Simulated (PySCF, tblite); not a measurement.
**C6H10GeSSi: geometry, infrared bands and NMR shifts**

Wanted: the infrared bands and NMR shifts of C6H10GeSSi (`S[SiH2][GeH2][c]1ccccc1`), by calculation.

The runs use tblite 0.8.0 and PySCF 2.14.0, with density-fitted response routines of our own; the level of theory stands in each step. All values are computed, except where a source is named. Atoms count from 0, in the outputs and in this text.

## Step 1: The molecule as given

19 atoms, charge 0, multiplicity 1; geometry from: force field or distance geometry start.

Bonds of the start (Å): S0–Si1 2.14, Si1–Ge2 2.31, Ge2–C3 1.91, C3–C4 1.39, C4–C5 1.39, C5–C6 1.40, C6–C7 1.40, C7–C8 1.40, C8–C3 1.41, S0–H9 1.40, Si1–H10 1.47, Si1–H11 1.48, Ge2–H12 1.54, Ge2–H13 1.56, C4–H14 1.09, C5–H15 1.08, C6–H16 1.09, C7–H17 1.08, C8–H18 1.08.

## Step 2: Geometry optimisation with GFN2-xTB

The job: settings as JSON, then the geometry in Å.

```
{"job": {"kind": "relax", "xc": "GFN2-xTB", "basis": "xTB"}, "charge": 0, "multiplicity": 1}
S     -3.091800     1.081700     1.290800
Si    -2.829800    -0.972300     0.752800
Ge    -1.273100    -1.122700    -0.948600
C      0.321700    -0.213300    -0.407000
C      0.457200     1.156400    -0.594400
C      1.603400     1.819800    -0.163300
C      2.620300     1.111100     0.488100
C      2.485400    -0.262000     0.711600
C      1.334300    -0.933700     0.268600
H     -1.749400     1.227000     1.647200
H     -4.107800    -1.553300     0.321400
H     -2.326600    -1.719900     1.931400
H     -0.979700    -2.605600    -1.247800
H     -1.847400    -0.429000    -2.219800
H     -0.328400     1.726000    -1.095300
H      1.711600     2.886700    -0.308900
H      3.510000     1.624600     0.837400
H      3.257800    -0.822100     1.218200
H      1.222400    -1.989900     0.451600
```

Command:

```bash
$ OMP_NUM_THREADS=1 python probes_run.py task.json out
```

This one command runs all jobs of the session in turn.

Standard output:

```text
step      E/eV     max force
  0    -675.97764    1.449
  1    -676.07608    0.706
  2    -676.11769    0.355
  3    -676.12991    0.356
  4    -676.14364    0.345
  5    -676.15759    0.275
  6    -676.16695    0.235
  7    -676.17618    0.218
  8    -676.18528    0.260
  9    -676.19252    0.217
 10    -676.19634    0.143
 11    -676.19853    0.097
 12    -676.20049    0.125
 13    -676.20212    0.103
 14    -676.20320    0.080
 15    -676.20396    0.073
 16    -676.20473    0.085
 17    -676.20558    0.079
 18    -676.20629    0.065
 19    -676.20679    0.049
 20    -676.20722    0.059
 21    -676.20774    0.087
 22    -676.20841    0.108
 23    -676.20908    0.086
 24    -676.20958    0.045
 25    -676.20996    0.044
 26    -676.21033    0.065
 27    -676.21077    0.074
 28    -676.21130    0.056
 29    -676.21183    0.045
 30    -676.21226    0.038
 31    -676.21260    0.048
 32    -676.21294    0.043
 33    -676.21339    0.054
 34    -676.21401    0.063
 35    -676.21464    0.057
 36    -676.21505    0.039
 37    -676.21526    0.031
 38    -676.21543    0.035
 39    -676.21563    0.036
 40    -676.21584    0.050
 41    -676.21603    0.031
 42    -676.21619    0.027
 43    -676.21630    0.028
 44    -676.21643    0.024
 45    -676.21655    0.023
 46    -676.21667    0.027
 47    -676.21684    0.030
 48    -676.21707    0.039
 49    -676.21731    0.038
 50    -676.21751    0.037
 51    -676.21766    0.030
 52    -676.21785    0.034
 53    -676.21811    0.044
 54    -676.21841    0.040
 55    -676.21861    0.037
 56    -676.21867    0.044
 57    -676.21879    0.020
 58    -676.21884    0.016
 59    -676.21889    0.013
 60    -676.21893    0.012
 61    -676.21896    0.013
 62    -676.21900    0.012
 63    -676.21904    0.012
 64    -676.21906    0.009
```

Step by step: (not every step is listed)

```tsv
step	energy from step 0 (eV)	largest force (eV/Å)
0	0.0000	1.4487
1	-0.0984	0.7065
2	-0.1401	0.3545
3	-0.1523	0.3560
4	-0.1660	0.3451
5	-0.1800	0.2754
6	-0.1893	0.2352
7	-0.1985	0.2176
8	-0.2076	0.2596
13	-0.2245	0.1033
18	-0.2287	0.0646
23	-0.2314	0.0857
28	-0.2337	0.0559
33	-0.2358	0.0541
38	-0.2378	0.0347
43	-0.2387	0.0275
48	-0.2394	0.0394
53	-0.2405	0.0442
58	-0.2412	0.0164
59	-0.2413	0.0130
60	-0.2413	0.0119
61	-0.2413	0.0128
62	-0.2414	0.0122
63	-0.2414	0.0123
64	-0.2414	0.0088
```

Distances of close pairs at the start and the end, largest changes first:

```tsv
bond	before (Å)	after (Å)	change (Å)
S0–H9	1.396	1.326	-0.070
Ge2–H13	1.558	1.508	-0.050
Ge2–C3	1.914	1.962	+0.048
Si1–Ge2	2.311	2.346	+0.035
Ge2–H12	1.541	1.507	-0.033
C3–C8	1.414	1.390	-0.025
C7–C8	1.404	1.383	-0.022
Si1–H11	1.484	1.463	-0.021
```

The end geometry stands in the next job.

## Step 3: Harmonic vibrations with GFN2-xTB

The job: settings as JSON, then the geometry in Å.

```
{"job": {"kind": "ir", "xc": "GFN2-xTB", "basis": "xTB"}, "charge": 0, "multiplicity": 1}
S     -3.070789     0.943150     1.549632
Si    -2.915174    -1.067286     0.802318
Ge    -1.297862    -1.121007    -0.895834
C      0.357514    -0.203051    -0.380900
C      0.504349     1.164696    -0.582788
C      1.641638     1.826962    -0.156948
C      2.650308     1.125643     0.481819
C      2.516655    -0.236803     0.691735
C      1.375942    -0.892496     0.266200
H     -1.817776     1.303393     1.306160
H     -4.268352    -1.366457     0.356668
H     -2.556592    -1.925577     1.931592
H     -0.936303    -2.536868    -1.266126
H     -1.766081    -0.502896    -2.188829
H     -0.281857     1.712846    -1.088176
H      1.742126     2.889937    -0.323738
H      3.539845     1.640438     0.814077
H      3.302770    -0.787345     1.188171
H      1.269835    -1.958029     0.428848
```

Standard output:

```text
mode    cm-1     km/mol
  1      10.6      1.38
  2      16.2      0.58
  3      41.7      0.41
  4     104.2      2.79
  5     120.0     29.84
  6     170.1      2.30
  7     172.7      6.02
  8     277.9     12.96
  9     328.3     39.37
 10     358.9      0.04
 11     360.8      5.94
 12     404.9     11.61
 13     428.4      1.28
 14     516.1     32.21
 15     559.0     17.89
 16     587.6      0.14
 17     614.2    488.77
 18     628.3    132.58
 19     643.7     18.37
 20     657.1     71.78
 21     675.2    105.89
 22     729.8     20.02
 23     748.4    139.77
 24     772.4    182.54
 25     847.4    197.49
 26     874.5      0.07
 27     896.1      0.35
 28     925.6      0.03
 29     933.7      0.01
 30     966.7      0.43
 31    1081.0      0.78
 32    1108.6      3.67
 33    1117.2      0.22
 34    1181.2      0.03
 35    1198.1      0.52
 36    1280.9      4.37
 37    1314.5      0.03
 38    1420.8      4.85
 39    1456.4      0.54
 40    1578.6      0.23
 41    1589.5      0.54
 42    1910.2    350.02
 43    1980.2    449.52
 44    2247.0    256.85
 45    2315.0    206.94
 46    2438.0     94.56
 47    3032.1     32.84
 48    3036.6     26.91
 49    3071.7      0.19
 50    3076.9     68.04
 51    3089.1     67.28
```

The strongest bands and the atoms that carry them (share of the mass-weighted mode):

```tsv
cm⁻¹	km/mol	atoms
614	488.8	H13 49 %, H11 19 %, H10 14 %
748	139.8	H9 52 %, H10 18 %
772	182.5	H10 43 %, H11 43 %
847	197.5	H12 46 %, H13 46 %
1910	350.0	H13 50 %, H12 49 %
1980	449.5	H12 50 %, H13 48 %
2247	256.9	H11 96 %
2315	206.9	H10 96 %
```

## Step 4: NMR shieldings: PBE0/pcSseg-1

The job, as its differences from that of step 3:

```diff
@@ -1,2 +1,2 @@
-{"job": {"kind": "ir", "xc": "GFN2-xTB", "basis": "xTB"}, "charge": 0, "multiplicity": 1}
+{"job": {"kind": "nmr", "xc": "PBE0", "basis": "pcSseg-1"}, "charge": 0, "multiplicity": 1}
 S     -3.070789     0.943150     1.549632
```

With the program's defaults for keys left out, this is: GIAO PBE0/pcSseg-1 NMR shielding, non-relativistic, gas phase.

Standard output:

```text
coarse grid: 75944 points
cycle   1  E = -2998.2047484344  dE =  5.835e-01  |g| = 9.136e-01  |ddm| = 4.395e+00
cycle   2  E = -2998.1723603884  dE =  3.239e-02  |g| = 9.479e-01  |ddm| = 1.335e+00
cycle   3  E = -2998.2846840222  dE = -1.123e-01  |g| = 9.370e-02  |ddm| = 8.091e-01
cycle   4  E = -2998.2863633864  dE = -1.679e-03  |g| = 2.432e-02  |ddm| = 1.315e-01
cycle   5  E = -2998.2864980163  dE = -1.346e-04  |g| = 1.176e-02  |ddm| = 3.472e-02
cycle   6  E = -2998.2865348211  dE = -3.680e-05  |g| = 2.742e-03  |ddm| = 1.573e-02
cycle   7  E = -2998.2865370231  dE = -2.202e-06  |g| = 7.183e-04  |ddm| = 3.945e-03
final grid: 157680 points
cycle   8  E = -2998.2865319962  dE =  2.049e-08  |g| = 9.829e-04  |ddm| = 3.558e-03
cycle   9  E = -2998.2865317114  dE =  2.848e-07  |g| = 1.457e-03  |ddm| = 2.244e-03
cycle  10  E = -2998.2865322212  dE = -5.097e-07  |g| = 1.836e-04  |ddm| = 1.370e-03
cycle  11  E = -2998.2865322308  dE = -9.651e-09  |g| = 2.516e-05  |ddm| = 2.278e-04
cycle  12  E = -2998.2865322310  dE = -1.378e-10  |g| = 5.973e-06  |ddm| = 2.875e-05
converged SCF energy = -2998.2865322310

GIAO shielding tensors (ppm)
atom      isotropic    diamagn.    paramagn.     s11        s22        s33       span
  0 S      802.295    1057.814    -255.519    725.960    734.300    946.626    220.667
  1 Si     406.143     879.110    -472.967    367.921    404.583    445.924     78.003
  2 Ge    1566.262    2757.375   -1191.113   1471.147   1536.678   1690.960    219.813
  3 C       49.914     264.028    -214.114    -48.348     17.644    180.447    228.795
  4 C       45.407     253.012    -207.604    -72.784     40.372    168.634    241.419
  5 C       53.204     253.701    -200.497    -58.944     41.103    177.455    236.399
  6 C       51.585     254.385    -202.799    -59.795     34.643    179.909    239.704
  7 C       52.422     253.772    -201.349    -59.878     39.766    177.379    237.257
  8 C       45.419     252.204    -206.785    -71.080     39.695    167.642    238.722
  9 H       31.957      34.089      -2.131     20.978     29.782     45.112     24.133
 10 H       26.992      27.481      -0.489     22.993     24.807     33.175     10.182
 11 H       26.810      28.027      -1.218     22.313     24.736     33.380     11.067
 12 H       27.309      30.086      -2.777     20.137     22.509     39.280     19.143
 13 H       27.344      30.003      -2.659     20.642     22.442     38.948     18.306
 14 H       23.967      33.734      -9.768     19.981     21.847     30.072     10.091
 15 H       24.022      30.498      -6.476     20.484     24.283     27.300      6.816
 16 H       24.007      29.229      -5.222     20.581     24.851     26.588      6.008
 17 H       24.014      30.120      -6.106     20.487     24.502     27.052      6.565
 18 H       23.895      33.318      -9.423     19.066     22.262     30.356     11.289
```

It took 1.8 min on 1 thread of Arm Neoverse N1, shared host; peak memory 1.2 GiB.

Shifts follow as δ = σ(reference) − σ, with reference shieldings (ppm) from runs at the same level and on the same kind of geometry: 1H TMS 31.72, 13C TMS 186.9, 29Si TMS 349.2, 33S CS2 504, 73Ge GeMe4 1331. The references are single molecules in the gas phase. Atoms listed in one row are averaged.

```tsv
atoms	environment	σ (ppm)	δ (ppm)
C4, C8	aromatic CH	45.4	141.5
C3	substituted aromatic carbon	49.9	137.0
C6	aromatic CH	51.6	135.3
C5, C7	aromatic CH	52.8	134.1
H14, H18	hydrogen on an aromatic CH	23.93	7.79
H16	hydrogen on an aromatic CH	24.01	7.71
H15, H17	hydrogen on an aromatic CH	24.02	7.70
H10, H11	hydrogen on a silicon bonded to Ge, S	26.90	4.82
H12, H13	hydrogen on a germanium bonded to C, Si	27.33	4.39
H9	hydrogen on a sulfur bonded to Si	31.96	-0.24
S0	sulfur bonded to Si, H	802	-299
Si1	silicon bonded to Ge, S, 2 H	406.1	-57.0
Ge2	germanium bonded to C, Si, 2 H	1566	-235
```

The run also stored atomic charges by several schemes (e):

```tsv
atoms	Mulliken	IAO	Hirshfeld	ESP fit
S0	-0.40	-0.31	-0.15	-0.39
Si1	0.50	0.42	0.23	0.34
Ge2	0.12	0.34	0.23	-0.11
C3	-0.47	-0.22	-0.08	0.04
C4, C8	-0.04	-0.15	-0.05	-0.10
C5, C7	-0.07	-0.15	-0.05	-0.20
C6	-0.08	-0.15	-0.04	-0.10
```

Mayer bond orders: S0–Si1 0.99, Si1–Ge2 0.89, Ge2–C3 0.85, C3–C4 1.39, C4–C5 1.44, C5–C6 1.43, C6–C7 1.43, C7–C8 1.45, C8–C3 1.39.

Ring of atoms C3, C4, C5, C6, C7, C8: NICS(0) -7.7, NICS(1) -11.2, NICS(1)zz -28.6 ppm (means of both faces).

## Step 5: Results

```
                                                               quantity                                    value
                              strongest single infrared mode (GFN2-xTB)                     614 cm⁻¹, 489 km/mol
                                           zero-point energy (GFN2-xTB)                            79.9 kcal/mol
13C shifts against TMS (PBE0/pcSseg-1, means over atoms taken as alike)           141.5, 137.0, 135.3, 134.1 ppm
 1H shifts against TMS (PBE0/pcSseg-1, means over atoms taken as alike)  7.79, 7.71, 7.70, 4.82, 4.39, -0.24 ppm
                                 33S shifts against CS2 (PBE0/pcSseg-1)                                 -299 ppm
                                29Si shifts against TMS (PBE0/pcSseg-1)                                -57.0 ppm
                              73Ge shifts against GeMe4 (PBE0/pcSseg-1)                                 -235 ppm
```

In words: Relaxing lowered the energy by 0.241 eV in 64 steps; the close pair that moved most is S0–H9, from 1.396 to 1.326 Å. All 51 modes are real, so the xTB geometry is a minimum. The strongest single mode, at 614 cm⁻¹, is spread over several atoms, H13, H11, H10 among them. Unscaled tight-binding wavenumbers are off by several per cent, some by more. Its intensities can rank the bands wrongly. NICS(1)zz of -29 ppm above the planar ring from C3 marks a diatropic (aromatic) ring current. Spin-orbit coupling is left out, which matters for shieldings and couplings at and beside the heavy atoms.
